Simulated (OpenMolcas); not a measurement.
# CH3F3Si (methyltrifluorosilane) at HF/ANO-S-VDZP (Cholesky decomposition)

Aim: the vertical ionisation energy of CH3F3Si (methyltrifluorosilane) at HF/ANO-S-VDZP (Cholesky decomposition), from 2 runs. 

Program for the calculation: OpenMolcas 26.06.

## 1. The system as given

CH3F3Si: 8 atoms, total charge 0, spin state singlet. SMILES: `C[Si](F)(F)F`. Geometry: relaxed at PBE0-D4/def2-TZVP.

Bond lengths: C1–Si2 1.828 Å, Si2–F3 1.579 Å, Si2–F4 1.579 Å, Si2–F5 1.579 Å, C1–H6 1.092 Å, C1–H7 1.092 Å, C1–H8 1.092 Å. Some angles: C1–Si2–F3 111.8°, C1–Si2–F4 111.8°, C1–Si2–F5 111.8°, F3–Si2–F4 107.1°, F3–Si2–F5 107.1°, F4–Si2–F5 107.1°, Si2–C1–H6 110.5°, Si2–C1–H7 110.5°, Si2–C1–H8 110.5°, H6–C1–H7 108.4°.

## 2. The energy at HF/ANO-S-VDZP (Cholesky decomposition)

mol.xyz reads:

```xyz
8

C     -0.805300    -0.182700     0.524000
Si     0.702800     0.141500    -0.456400
F      1.973400    -0.547200     0.179200
F      0.569400    -0.403000    -1.932400
F      1.014000     1.686000    -0.557800
H     -1.002200    -1.255200     0.579500
H     -0.690300     0.199900     1.540100
H     -1.669800     0.303700     0.067900
```

job.inp reads:

```
* CH3F3Si Hartree-Fock
&GATEWAY
COORD=mol.xyz
BASIS=ANO-S-VDZP
GROUP=NoSym
&SEWARD
HIGH
&SCF
PRORBITALS=1 1
```

The run is started by

```bash
$ export MOLCAS_MEM=1860
$ pymolcas job.inp > job.log
```

Standard output:

```text
--- Start Module: gateway ---
[...]
--- Stop Module: gateway /rc=_RC_ALL_IS_WELL_ ---
--- Start Module: seward ---
[...]
      Basis functions           89
--- Stop Module: seward /rc=_RC_ALL_IS_WELL_ ---
[...]
--- Start Module: scf ---
[...]
       Convergence after  10 Iterations
[...]
::    Total SCF energy                               -627.1506523818
[...]
      Total spin, S                                     0.0000000000
[...]
      Total electronic charge=   50.000000
      Total            charge=   -0.000000
[...]
      Dipole Moment (debye):
      Origin of the operator (angstrom)=    0.7419    0.1499   -0.4818
                   X= -2.4636E+00               Y= -5.2927E-01               Z=  1.6022E+00           Total=  2.9861E+00
      Quadrupole Moment (debye*angstrom):
[...]
--- Stop Module: scf /rc=_RC_ALL_IS_WELL_ ---
[...]
```

Run time: 14 s. Hardware: 1 thread of Arm Neoverse V2, shared host; peak memory 0.082 GiB.

## 3. The doublet cation at the same level

mol.xyz is that of step 2.

job.input reads:

```
* CH3F3Si Hartree-Fock
&GATEWAY
Coord = mol.xyz
Basis = ANO-S-VDZP
Group = NoSym
&SEWARD
High
&SCF
UHF
Charge = 1
Spin = 2
PrOrbitals = 1 1
```

The run is started by

```bash
$ export MOLCAS_MEM=1860
$ pymolcas job.input > job.log
```

Standard output:

```text
--- Start Module: gateway ---
[...]
--- Stop Module: gateway /rc=_RC_ALL_IS_WELL_ ---
--- Start Module: seward ---
[...]
      Basis functions           89
--- Stop Module: seward /rc=_RC_ALL_IS_WELL_ ---
[...]
--- Start Module: scf ---
[...]
       Convergence after  18 Iterations
[...]
::    Total SCF energy                               -626.6717045984
[...]
      Total spin, S                                     0.5038157629
[...]
      Total electronic charge=   49.000000
      Total            charge=    1.000000
[...]
      Dipole Moment (debye):
      Origin of the operator (angstrom)=    0.7419    0.1499   -0.4818
                   X= -7.2005E+00               Y= -1.5476E+00               Z=  4.6819E+00           Total=  8.7271E+00
      Center of Charge (angstrom)
[...]
--- Stop Module: scf /rc=_RC_ALL_IS_WELL_ ---
[...]
```

Wall time 26 s (1 thread of Arm Neoverse V2, shared host); peak memory 0.082 GiB.

## 4. Outcome

Level: HF/ANO-S-VDZP (Cholesky decomposition).

| quantity | value |
| --- | --- |
| singlet CH3F3Si: total energy | -627.15065 Eh |
| singlet CH3F3Si: dipole moment | 2.99 D |
| singlet CH3F3Si: HOMO energy | -14.55 eV |
| singlet CH3F3Si: LUMO energy | 2.89 eV |
| singlet CH3F3Si: HOMO–LUMO gap | 17.44 eV |
| doublet cation: total energy | -626.67170 Eh |
| doublet cation: HOMO energy (highest over α and β) | -23.91 eV |
| doublet cation: LUMO energy (lowest over α and β) | -11.60 eV |
| doublet cation: ⟨S²⟩ | 0.758 |
| vertical ionisation energy (to the doublet cation) | 13.033 eV |

What this shows: Removing an electron at fixed nuclei costs 13.03 eV (1257 kJ/mol). −ε(HOMO) before ionisation, 14.55 eV, is 1.52 eV above this ionisation energy. Mulliken charges (singlet CH3F3Si) run from -0.49 on F3 to +1.42 on Si2. Mulliken charges (doublet cation) run from -0.38 on F3 to +1.54 on Si2; they depend strongly on the basis.
